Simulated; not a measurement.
# r2SCAN/6-31G(d) (spherical functions) run of C3H3F3O2 (methyl trifluoroacetate)

Aim: the vertical singlet–triplet gap of C3H3F3O2 (methyl trifluoroacetate) at r2SCAN/6-31G* (spherical functions), from 2 runs. 

The results are computed with an electronic-structure code.

64 further runs of the same task are left out: 64 set aside as unsound or not needed. Runs told in other sessions of the task aren't counted.

## 1. The molecule

The species is C3H3F3O2 (11 atoms), meant as a singlet with charge 0. SMILES: `COC(=O)C(F)(F)F`. The shape is that of a PBE0-D4/def2-TZVP optimisation. This is one conformer, not always the lowest.

Bond lengths: C1–O2 1.430 Å, O2–C3 1.320 Å, C3–O4 1.193 Å, C3–C5 1.545 Å, C5–F6 1.334 Å, C5–F7 1.321 Å, C5–F8 1.333 Å, C1–H9 1.086 Å, C1–H10 1.090 Å, C1–H11 1.090 Å. Some angles: C1–O2–C3 115.3°, O2–C3–O4 127.1°, O2–C3–C5 109.6°, O4–C3–C5 123.3°, C3–C5–F6 110.4°, C3–C5–F7 110.4°, C3–C5–F8 110.6°, F6–C5–F7 108.6°, F6–C5–F8 108.2°, F7–C5–F8 108.6°.

## 2. A single-point energy at r2SCAN/6-31G(d) (spherical functions)

The input, in.yaml:

```yaml
crystal:
  periodic: [false, false, false]
  atoms:
    - {symbol: C, position_ang: [0.987340, -1.388300, 0.800210]}
    - {symbol: O, position_ang: [0.048370, -0.316560, 0.677640]}
    - {symbol: C, position_ang: [-0.029210, 0.230460, -0.520820]}
    - {symbol: O, position_ang: [0.592550, -0.074050, -1.492370]}
    - {symbol: C, position_ang: [-1.073790, 1.368470, -0.504200]}
    - {symbol: F, position_ang: [-0.719200, 2.313270, 0.367600]}
    - {symbol: F, position_ang: [-1.175430, 1.917080, -1.701670]}
    - {symbol: F, position_ang: [-2.270350, 0.900460, -0.147950]}
    - {symbol: H, position_ang: [0.921890, -1.718460, 1.833240]}
    - {symbol: H, position_ang: [1.992680, -1.035020, 0.570100]}
    - {symbol: H, position_ang: [0.725140, -2.197350, 0.118230]}
basis:
  gaussian: {orbitals: 6-31G_st_-spherical.json}
total_charge: 0
hamiltonian: {xc: r2scan}
accuracy: high
output: {orbitals: {seedname: orbitals}}
```

The basis set 6-31G* is read from a file made from the Basis Set Exchange's data (not shown).

The run is started by

```sh
dft run in.yaml --threads 1 --pin off --max-ram 3480MiB --events-out events.jsonl --progress --plain --runs-dir runs
```

Log:

```text
Warning: RAYON_NUM_THREADS=1 ignored (pool sized by the plan → 1); use --threads N
Functional definition: r2SCAN
  name "r2SCAN"
  parameter k0 = 0.174
  parameter k1 = 0.065
  parameter a1 = 4.9479
  exchange = r2scan_x(k0 = k0, k1 = k1, a1 = a1)
  correlation = r2scan_c
2801 factors; integrals over basis functions are off by at most 9.4e-9 eV
mean field evaluation 1: about -15390.7581 eV, gradient 6.1e1 eV
mean field evaluation 2: about -15373.9287 eV, gradient 1.1e2 eV
mean field evaluation 4: about -15396.8983 eV, gradient 9.6e0 eV
mean field evaluation 8: about -15397.0586 eV, gradient 7.4e-1 eV
mean field evaluation 16: about -15397.0597 eV, gradient 1.3e-4 eV
mean field -15397.05968059 eV, -565.8315067598 hartree, gradient 2.3e-8 eV, S^2 0.000000; 0 other end points of the search recorded, 0 dependent functions left out
reference -15397.05968099 eV, -565.8315067745 hartree; 32, 32 occupied and 86, 86 virtual orbitals, 2801 factors
Total energy: -15397.05968099 eV, -565.8315067745 hartree
```

Run time: 26 s. Hardware: 1 thread of Arm Neoverse V1, shared host; peak memory 0.46 GiB.

## 3. The triplet

The input, input.yaml:

```yaml
crystal:
  periodic: [false, false, false]
  atoms:
    - {symbol: C, position_ang: [0.987340, -1.388300, 0.800210]}
    - {symbol: O, position_ang: [0.048370, -0.316560, 0.677640]}
    - {symbol: C, position_ang: [-0.029210, 0.230460, -0.520820]}
    - {symbol: O, position_ang: [0.592550, -0.074050, -1.492370]}
    - {symbol: C, position_ang: [-1.073790, 1.368470, -0.504200]}
    - {symbol: F, position_ang: [-0.719200, 2.313270, 0.367600]}
    - {symbol: F, position_ang: [-1.175430, 1.917080, -1.701670]}
    - {symbol: F, position_ang: [-2.270350, 0.900460, -0.147950]}
    - {symbol: H, position_ang: [0.921890, -1.718460, 1.833240]}
    - {symbol: H, position_ang: [1.992680, -1.035020, 0.570100]}
    - {symbol: H, position_ang: [0.725140, -2.197350, 0.118230]}
basis:
  gaussian:
    orbitals: 6-31G_st_-spherical.json
magnetization:
  spin_polarized: true
  initial_magnetization: 2
hamiltonian:
  xc: {name: r2SCAN}
accuracy: high
output:
  orbitals: {seedname: orbitals}
```

The basis set 6-31G* is read from a file made from the Basis Set Exchange's data (not shown).

The run is started by

```sh
dft run input.yaml --threads 1 --pin off --max-ram 3480MiB --events-out events.jsonl --progress --plain --runs-dir runs
```

Log:

```text
Warning: RAYON_NUM_THREADS=1 ignored (pool sized by the plan → 1); use --threads N
Functional definition: r2SCAN
  name "r2SCAN"
  parameter k0 = 0.174
  parameter k1 = 0.065
  parameter a1 = 4.9479
  exchange = r2scan_x(k0 = k0, k1 = k1, a1 = a1)
  correlation = r2scan_c
2801 factors; integrals over basis functions are off by at most 9.4e-9 eV
mean field evaluation 1: about -15385.6589 eV, gradient 3.9e1 eV
mean field evaluation 2: about -15370.5128 eV, gradient 7.2e1 eV
mean field evaluation 4: about -15391.5533 eV, gradient 1.0e1 eV
mean field evaluation 8: about -15391.9829 eV, gradient 1.6e-1 eV
mean field evaluation 16: about -15391.9759 eV, gradient 3.8e-4 eV
mean field evaluation 32: about -15391.9759 eV, gradient 2.3e-7 eV
mean field -15391.97589098 eV, -565.6446809376 hartree, gradient 1.8e-8 eV, S^2 2.007001; 3 other end points of the search recorded, 0 dependent functions left out
reference -15391.97589178 eV, -565.6446809669 hartree; 33, 31 occupied and 85, 87 virtual orbitals, 2801 factors
Total energy: -15391.97589178 eV, -565.6446809669 hartree
```

It took 70 s on 1 thread of Arm Neoverse V1, shared host; peak memory 0.67 GiB.

## 4. Summary of results

Level: r2SCAN/6-31G* (spherical functions).

```
                                        quantity          value
                           singlet: total energy  -565.83151 Eh
                            singlet: HOMO energy       -7.21 eV
                            singlet: LUMO energy       -1.36 eV
                          singlet: HOMO–LUMO gap        5.85 eV
                           triplet: total energy  -565.64468 Eh
     triplet: HOMO energy (highest over α and β)       -2.24 eV
                                   triplet: ⟨S²⟩          2.007
vertical energy of the triplet above the singlet       5.084 eV
```

In words: At this shape the triplet lies 5.08 eV (117 kcal/mol) above the singlet.
